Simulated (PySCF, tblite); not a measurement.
# C3H12GeOSi: geometry, infrared bands and NMR shifts

What infrared bands and NMR shifts should C3H12GeOSi (`C[C@H]([CH2][GeH3])O[SiH3]`) show?

Programs: tblite 0.8.0 and PySCF 2.14.0, with density-fitted response routines of our own. Each step states its level of theory. These are calculated values for one molecule in the gas phase, unless marked as measured. Atoms are numbered from 0 throughout.

### 1 Starting geometry

18 atoms, charge 0, multiplicity 1; geometry from: force field or distance geometry start.

Bonds of the start (Å): C0–C1 1.53, C1–C2 1.55, C2–Ge3 1.96, C1–O4 1.42, O4–Si5 1.74, C0–H6 1.11, C0–H7 1.11, C0–H8 1.11, C1–H9 1.10, C2–H10 1.11, C2–H11 1.11, Ge3–H12 1.55, Ge3–H13 1.55, Ge3–H14 1.54, Si5–H15 1.46, Si5–H16 1.47, Si5–H17 1.47.

### 2 Optimising the geometry with GFN2-xTB

The job: settings as JSON, then the geometry in Å.

```
{"job": {"kind": "relax", "xc": "GFN2-xTB", "basis": "xTB"}, "charge": 0, "multiplicity": 1}
C     -1.026900    -1.779600    -0.148300
C     -0.240900    -0.464700    -0.183600
C      1.267500    -0.777000    -0.012900
Ge     2.320100     0.862700    -0.198400
O     -0.646700     0.355000     0.908100
Si    -1.857000     1.494000     0.385500
H     -0.701200    -2.447600    -0.968900
H     -2.109600    -1.562600    -0.287900
H     -0.896700    -2.297200     0.828000
H     -0.366900    -0.000700    -1.175700
H      1.587500    -1.485500    -0.805200
H      1.454000    -1.228500     0.980800
H      3.819300     0.508200    -0.038400
H      1.916700     1.857600     0.916300
H      2.057300     1.499400    -1.577200
H     -3.005600     0.790600    -0.183400
H     -1.273300     2.412300    -0.605600
H     -2.306400     2.269900     1.548500
```

The run is started by

```console
OMP_NUM_THREADS=1 python probes_run.py task.json out
```

The driver reads the jobs from task.json and runs them one after another.

Log:

```text
step      E/eV     max force
  0    -552.23885    2.881
  1    -552.44157    1.704
  2    -552.53617    1.052
  3    -552.56235    0.504
  4    -552.58709    0.383
  5    -552.59590    0.370
  6    -552.61829    0.302
  7    -552.63005    0.254
  8    -552.64346    0.251
  9    -552.65306    0.274
 10    -552.66381    0.250
 11    -552.67331    0.251
 12    -552.68193    0.201
 13    -552.68851    0.187
 14    -552.69357    0.158
 15    -552.69812    0.152
 16    -552.70277    0.152
 17    -552.70709    0.148
 18    -552.71064    0.139
 19    -552.71351    0.138
 20    -552.71610    0.134
 21    -552.71863    0.123
 22    -552.72080    0.136
 23    -552.72243    0.121
 24    -552.72383    0.095
 25    -552.72531    0.094
 26    -552.72688    0.096
 27    -552.72821    0.105
 28    -552.72906    0.071
 29    -552.72961    0.056
 30    -552.73014    0.053
 31    -552.73074    0.059
 32    -552.73131    0.056
 33    -552.73173    0.048
 34    -552.73208    0.057
 35    -552.73248    0.057
 36    -552.73300    0.054
 37    -552.73354    0.055
 38    -552.73401    0.054
 39    -552.73444    0.048
 40    -552.73490    0.058
 41    -552.73541    0.055
 42    -552.73594    0.054
 43    -552.73649    0.060
 44    -552.73714    0.079
 45    -552.73791    0.074
 46    -552.73869    0.059
 47    -552.73938    0.062
 48    -552.74008    0.072
 49    -552.74098    0.086
 50    -552.74220    0.112
 51    -552.74359    0.093
 52    -552.74487    0.077
 53    -552.74605    0.089
 54    -552.74734    0.089
 55    -552.74840    0.092
 56    -552.74920    0.130
 57    -552.75020    0.081
 58    -552.75114    0.055
 59    -552.75186    0.062
 60    -552.75275    0.081
 61    -552.75344    0.071
 62    -552.75412    0.057
 63    -552.75491    0.062
 64    -552.75584    0.065
 65    -552.75663    0.067
 66    -552.75724    0.096
 67    -552.75805    0.077
 68    -552.75958    0.090
 69    -552.76379    0.141
 70    -552.76687    0.136
 71    -552.77018    0.154
 72    -552.77110    0.180
 73    -552.77437    0.126
 74    -552.77645    0.080
 75    -552.77885    0.075
 76    -552.78022    0.086
 77    -552.78116    0.088
 78    -552.78199    0.083
 79    -552.78296    0.059
 80    -552.78430    0.071
 81    -552.78485    0.046
 82    -552.78538    0.042
 83    -552.78574    0.040
 84    -552.78607    0.041
 85    -552.78641    0.043
 86    -552.78684    0.046
 87    -552.78732    0.042
 88    -552.78779    0.048
 89    -552.78826    0.056
 90    -552.78876    0.059
 91    -552.78940    0.070
 92    -552.79027    0.064
 93    -552.79182    0.098
 94    -552.79280    0.093
 95    -552.79430    0.094
 96    -552.79533    0.068
 97    -552.79616    0.054
 98    -552.79682    0.054
 99    -552.79743    0.055
100    -552.79785    0.069
101    -552.79826    0.050
102    -552.79865    0.051
103    -552.79898    0.036
104    -552.79926    0.035
105    -552.79949    0.043
106    -552.79974    0.052
107    -552.80012    0.057
108    -552.80063    0.054
109    -552.80116    0.069
110    -552.80155    0.052
111    -552.80184    0.033
112    -552.80203    0.031
113    -552.80217    0.038
114    -552.80231    0.031
115    -552.80251    0.034
116    -552.80273    0.046
117    -552.80321    0.052
118    -552.80366    0.046
119    -552.80391    0.041
120    -552.80405    0.031
121    -552.80422    0.032
122    -552.80446    0.039
123    -552.80473    0.045
124    -552.80494    0.040
125    -552.80507    0.027
126    -552.80519    0.026
127    -552.80530    0.024
128    -552.80540    0.020
129    -552.80546    0.017
130    -552.80552    0.021
131    -552.80558    0.019
132    -552.80566    0.024
133    -552.80577    0.025
134    -552.80592    0.029
135    -552.80609    0.030
136    -552.80625    0.025
137    -552.80637    0.020
138    -552.80645    0.018
139    -552.80652    0.022
140    -552.80662    0.027
141    -552.80674    0.030
142    -552.80687    0.033
143    -552.80703    0.035
144    -552.80719    0.035
145    -552.80737    0.029
146    -552.80754    0.025
147    -552.80767    0.023
148    -552.80776    0.026
149    -552.80787    0.025
150    -552.80798    0.018
151    -552.80807    0.020
152    -552.80814    0.018
153    -552.80819    0.017
154    -552.80822    0.015
155    -552.80825    0.014
156    -552.80826    0.011
157    -552.80828    0.007
```

Step by step: (not every step is listed)

```csv
step,energy from step 0 (eV),largest force (eV/Å)
0,0.0000,2.8807
1,-0.2027,1.7041
2,-0.2973,1.0518
3,-0.3235,0.5035
4,-0.3482,0.3830
5,-0.3571,0.3703
6,-0.3794,0.3025
7,-0.3912,0.2543
8,-0.4046,0.2506
22,-0.4820,0.1362
36,-0.4941,0.0536
50,-0.5034,0.1122
64,-0.5170,0.0648
78,-0.5431,0.0829
92,-0.5514,0.0641
106,-0.5609,0.0521
120,-0.5652,0.0313
134,-0.5671,0.0287
148,-0.5689,0.0256
152,-0.5693,0.0177
153,-0.5693,0.0175
154,-0.5694,0.0154
155,-0.5694,0.0140
156,-0.5694,0.0108
157,-0.5694,0.0075
```

Close pairs (by a distance rule), those that changed most:

```csv
bond,before (Å),after (Å),change (Å)
O4–Si5,1.742,1.624,-0.119
Ge3–H13,1.548,1.489,-0.059
Ge3–H14,1.541,1.493,-0.049
Ge3–H12,1.549,1.505,-0.044
C1–C2,1.550,1.523,-0.027
C0–H7,1.113,1.088,-0.025
C0–H8,1.113,1.088,-0.025
C2–H10,1.110,1.089,-0.021
```

The final coordinates are the input of the step that follows.

### 3 Infrared spectrum with GFN2-xTB

The job: settings as JSON, then the geometry in Å.

```
{"job": {"kind": "ir", "xc": "GFN2-xTB", "basis": "xTB"}, "charge": 0, "multiplicity": 1}
C     -1.093399    -1.631475    -0.181935
C     -0.133190    -0.501136    -0.524429
C      1.308164    -0.846495    -0.174599
Ge     2.275678     0.843857     0.160971
O     -0.441408     0.689653     0.167897
Si    -1.867123     1.455892     0.296293
H     -0.768103    -2.549491    -0.665875
H     -2.101264    -1.393986    -0.515088
H     -1.107472    -1.783797     0.895324
H     -0.204071    -0.283974    -1.600629
H      1.766448    -1.433098    -0.969921
H      1.332366    -1.451775     0.732977
H      3.754279     0.566031     0.195980
H      1.922123     1.458507     1.469895
H      2.047451     1.838400    -0.928473
H     -2.817818     0.675489     1.095769
H     -2.450360     1.680135    -1.031990
H     -1.431060     2.673581     0.959511
```

Log:

```text
mode    cm-1     km/mol
  1      51.8      0.82
  2      67.0      1.21
  3     105.9      1.82
  4     147.2      0.37
  5     182.5      2.46
  6     209.9      6.44
  7     255.1      0.47
  8     289.2      4.60
  9     401.3     10.74
 10     453.6      6.46
 11     479.7     33.96
 12     522.7     67.13
 13     604.0     64.30
 14     618.7     50.05
 15     653.7     57.01
 16     737.1    112.36
 17     748.9    212.33
 18     775.8    268.44
 19     806.2    403.92
 20     818.4     67.97
 21     829.4    331.20
 22     857.7     93.67
 23     878.0     91.33
 24     940.8     37.32
 25     989.1     25.83
 26    1026.5     48.23
 27    1104.0    115.25
 28    1154.0     99.74
 29    1180.0     16.99
 30    1216.5     14.40
 31    1318.3     15.56
 32    1328.1     19.54
 33    1398.7     10.06
 34    1457.2      0.39
 35    1484.6      3.09
 36    1494.7      2.49
 37    1963.1    276.15
 38    2058.8    429.90
 39    2105.7    396.96
 40    2202.3    406.41
 41    2230.9    189.76
 42    2343.7    238.81
 43    2859.1     64.86
 44    2960.5     41.32
 45    2982.4     30.50
 46    3027.7     39.73
 47    3031.5     23.78
 48    3035.0     24.59
```

The strongest bands and the atoms that carry them (share of the mass-weighted mode):

```csv
cm⁻¹,km/mol,atoms
776,268.4,"H14 32 %, H13 29 %, H12 26 %"
806,403.9,"H15 40 %, H16 22 %, H17 20 %"
829,331.2,"H16 33 %, H15 33 %, H17 11 %, Si5 10 %"
1963,276.1,"H12 78 %, H14 13 %"
2059,429.9,"H14 62 %, H12 20 %, H13 16 %"
2106,397.0,"H13 75 %, H14 23 %"
2202,406.4,"H16 59 %, H15 37 %"
2344,238.8,H17 97 %
```

### 4 Shielding tensors: PBE0/pcSseg-1

Same as in step 3 but for these lines:

```diff
@@ -1,2 +1,2 @@
-{"job": {"kind": "ir", "xc": "GFN2-xTB", "basis": "xTB"}, "charge": 0, "multiplicity": 1}
+{"job": {"kind": "nmr", "xc": "PBE0", "basis": "pcSseg-1"}, "charge": 0, "multiplicity": 1}
 C     -1.093399    -1.631475    -0.181935
```

Method: GIAO PBE0/pcSseg-1 NMR shielding, non-relativistic, gas phase.

Log:

```text
coarse grid: 64216 points
cycle   1  E = -2562.2712697983  dE = -2.084e-01  |g| = 1.073e+00  |ddm| = 3.719e+00
cycle   2  E = -2562.1215389441  dE =  1.497e-01  |g| = 1.352e+00  |ddm| = 1.661e+00
cycle   3  E = -2562.3870135388  dE = -2.655e-01  |g| = 2.417e-01  |ddm| = 1.258e+00
cycle   4  E = -2562.3966456096  dE = -9.632e-03  |g| = 6.453e-02  |ddm| = 2.053e-01
cycle   5  E = -2562.3971472582  dE = -5.016e-04  |g| = 9.650e-03  |ddm| = 5.064e-02
cycle   6  E = -2562.3971635929  dE = -1.633e-05  |g| = 3.587e-03  |ddm| = 1.124e-02
cycle   7  E = -2562.3971666677  dE = -3.075e-06  |g| = 6.869e-04  |ddm| = 3.499e-03
final grid: 134264 points
cycle   8  E = -2562.3971808418  dE = -7.892e-08  |g| = 8.272e-04  |ddm| = 2.932e-03
cycle   9  E = -2562.3971807425  dE =  9.921e-08  |g| = 1.061e-03  |ddm| = 1.765e-03
cycle  10  E = -2562.3971810047  dE = -2.621e-07  |g| = 6.086e-05  |ddm| = 9.524e-04
cycle  11  E = -2562.3971810055  dE = -7.840e-10  |g| = 2.128e-05  |ddm| = 7.402e-05
converged SCF energy = -2562.3971810055

GIAO shielding tensors (ppm)
atom      isotropic    diamagn.    paramagn.     s11        s22        s33       span
  0 C      160.072     249.617     -89.545    144.465    152.333    183.418     38.954
  1 C      115.662     242.830    -127.169     90.061    105.743    151.181     61.120
  2 C      160.151     253.087     -92.936    129.283    157.036    194.134     64.851
  3 Ge    1580.324    2754.146   -1173.822   1512.624   1553.610   1674.737    162.114
  4 O      281.188     402.161    -120.973    249.361    271.961    322.241     72.880
  5 Si     392.479     881.306    -488.827    351.138    357.992    468.307    117.169
  6 H       30.361      30.015       0.346     25.968     28.498     36.618     10.649
  7 H       30.050      30.871      -0.821     25.448     28.420     36.283     10.835
  8 H       30.568      31.494      -0.926     27.941     28.629     35.135      7.195
  9 H       27.757      32.420      -4.663     25.546     26.007     31.718      6.172
 10 H       30.328      31.244      -0.916     24.940     28.960     37.084     12.144
 11 H       30.370      32.356      -1.985     25.715     30.221     35.174      9.459
 12 H       28.326      28.591      -0.266     21.592     22.518     40.867     19.275
 13 H       28.100      29.748      -1.648     20.962     24.287     39.051     18.090
 14 H       28.241      29.558      -1.317     21.435     24.054     39.235     17.799
 15 H       26.795      30.169      -3.373     23.031     25.282     32.072      9.040
 16 H       26.878      30.060      -3.182     23.652     24.616     32.365      8.713
 17 H       26.960      30.246      -3.285     22.794     25.774     32.313      9.519
```

Wall time 53 s (1 thread of Arm Neoverse V1, shared host); peak memory 0.82 GiB.

The references, computed at this level on geometries of the same kind, shield at (ppm): ¹H TMS 31.72, ¹³C TMS 186.9, ²⁹Si TMS 349.2, ¹⁷O H2O 336.1, ⁷³Ge GeMe4 1331. Their shielding less the atom's gives the shift. The references are single molecules in the gas phase, so shifts against H2O, NH3, PH3, H3PO4 or CFCl3 are not on the usual liquid scales and can be off by tens of ppm. Atoms listed in one row are averaged.

```csv
atoms,environment,σ (ppm),δ (ppm)
C1,sp3 CH bonded to O,115.7,71.3
C0,methyl carbon,160.1,26.9
C2,sp3 CH2 bonded to Ge,160.2,26.8
"H15, H16, H17",hydrogen on a silicon bonded to O,26.88,4.84
H9,hydrogen on an sp3 CH bonded to O,27.76,3.96
"H12, H13, H14",hydrogen on a germanium bonded to C,28.22,3.49
"H6, H7, H8",hydrogen on a methyl carbon,30.33,1.39
H10,hydrogen on an sp3 CH2 bonded to Ge,30.33,1.39
H11,hydrogen on an sp3 CH2 bonded to Ge,30.37,1.35
Ge3,"germanium bonded to C, 3 H",1580,-249
O4,"oxygen bonded to C, Si",281.2,54.9
Si5,"silicon bonded to O, 3 H",392.5,-43.3
```

The run also stored atomic charges by several schemes (e):

```csv
atoms,Mulliken,IAO,Hirshfeld,ESP fit
C0,-0.24,-0.43,-0.12,-0.60
C1,0.05,0.11,0.05,0.56
C2,-0.48,-0.51,-0.15,-0.43
Ge3,0.29,0.49,0.28,0.31
O4,-0.67,-0.64,-0.20,-0.44
Si5,0.70,0.86,0.38,0.56
```

Mayer bond orders: C0–C1 1.05, C1–C2 0.98, C2–Ge3 0.91, C1–O4 0.84, O4–Si5 0.94.

Orbitals, density, ELF and potential are computed afterwards from the orbital file.

Frontier orbitals at PBE0/pcSseg-1, with the share of their density that lies nearest to each atom:

```csv
orbital,energy (eV),lies on
HOMO,-8.10,"O4 41 %; H9, H15 about 10 % each; C0, C1 about 6 % each"
LUMO,0.40,"H15, H16, H17 about 17 % each; Si5 17 %; O4 9 %"
```

ELF in a plane through or near 8 of the atoms.

Ten even steps from '0' (0.00) to '9' (1.00):
```
0000000000000000000000000000
0000000000000000000000000000
0000000000000002441000000000
0000000000000069997100000000
0000000000000089998300000000
0000000011100018996200000000
0000111133300112131121000000
0004886222211777186253000000
0029999176111835812775100000
0029999423340387421232000000
0008999535976554100000000000
0001662126178858659830000000
0000000015645476369992000000
0000000026752057358971000000
0000000002210099971100000000
0000000000000099980000000000
0000000000000047720000000000
0000000000000000000000000000
0000000000000000000000000000
0000000000000000000000000000
```
The map spans 12.8 Å across and 10.9 Å up, centred on the molecule. Atoms in the plane (x, y in Å): C0 (1.2, -1.6), C2 (-1.3, -0.9), Ge3 (-2.3, 0.8), O4 (0.4, 0.7), Si5 (1.8, 1.6), H6 (0.9, -2.6), H7 (2.2, -1.4), H12 (-3.8, 0.4).

log10 of the density (e/Å³) in the same plane.

Ten even steps from ' ' (-4.0) to '@' (2.5):
```
                                                        
                              ........                  
                          ..::::::::::....              
              ..............----====--::::..            
          ....::::::::::::::--==++++==--::::..          
      ....::::----------::::==++++++++==----....        
    ..::::----====++====--====++++****++==--::..        
    ::::--==++++****++====++****++%%##++++==::....      
  ..::--==++****%%@@**++++**%%##**++++++====::....      
  ..::--==++**++**##++++++++****++========--::..        
    ::--====++++++++****++****++++====----::....        
    ..::------====++**%%********++++++==--::..          
      ....::::--==++****++++++**##****++==::..          
          ....::--==++++====++******++==--::..          
            ..::::--==------++****++==--::..            
                ..::::::::--==++++==--::..              
                    ......::------::::..                
                            ........                    
                                                        
                                                        
```
The map spans 12.8 Å across and 10.9 Å up, centred on the molecule. Atoms in the plane (x, y in Å): C0 (1.2, -1.6), C2 (-1.3, -0.9), Ge3 (-2.3, 0.8), O4 (0.4, 0.7), Si5 (1.8, 1.6), H6 (0.9, -2.6), H7 (2.2, -1.4), H12 (-3.8, 0.4).

On the surface of density 0.002 e/bohr³ the electrostatic potential runs from -0.65 V near O4 to 1.03 V near H16.

### 5 Summary of results

| quantity | value |
| --- | --- |
| strongest single infrared mode (GFN2-xTB) | 2059 cm⁻¹, 430 km/mol |
| zero-point energy (GFN2-xTB) | 83.5 kcal/mol |
| ¹³C shifts against TMS (PBE0/pcSseg-1) | 71.3, 26.9, 26.8 ppm |
| ¹H shifts against TMS (PBE0/pcSseg-1, means over atoms taken as alike) | 4.84, 3.96, 3.49, 1.39, 1.39, 1.35 ppm |
| ⁷³Ge shifts against GeMe4 (PBE0/pcSseg-1) | -249 ppm |
| ¹⁷O shifts against H2O (PBE0/pcSseg-1) | 54.9 ppm |
| ²⁹Si shifts against TMS (PBE0/pcSseg-1) | -43.3 ppm |
| surface potential, least and greatest | -0.65 V and 1.03 V |

What this shows: Over 157 steps the energy fell by 0.569 eV; of the close pairs, O4–Si5 changed most, 1.742 to 1.624 Å. No mode is imaginary among the 48: a minimum at this level. The strongest single mode, at 2059 cm⁻¹, moves mainly H14. GFN2-xTB is a fitted tight-binding method: band positions and strengths are rough. Its intensities can rank the bands wrongly. At PBE0/pcSseg-1: The widest tensor belongs to Ge3: span 162 ppm, with a paramagnetic part of -1174 ppm. Spin-orbit coupling is left out, which matters for shieldings and couplings at and beside the heavy atoms.
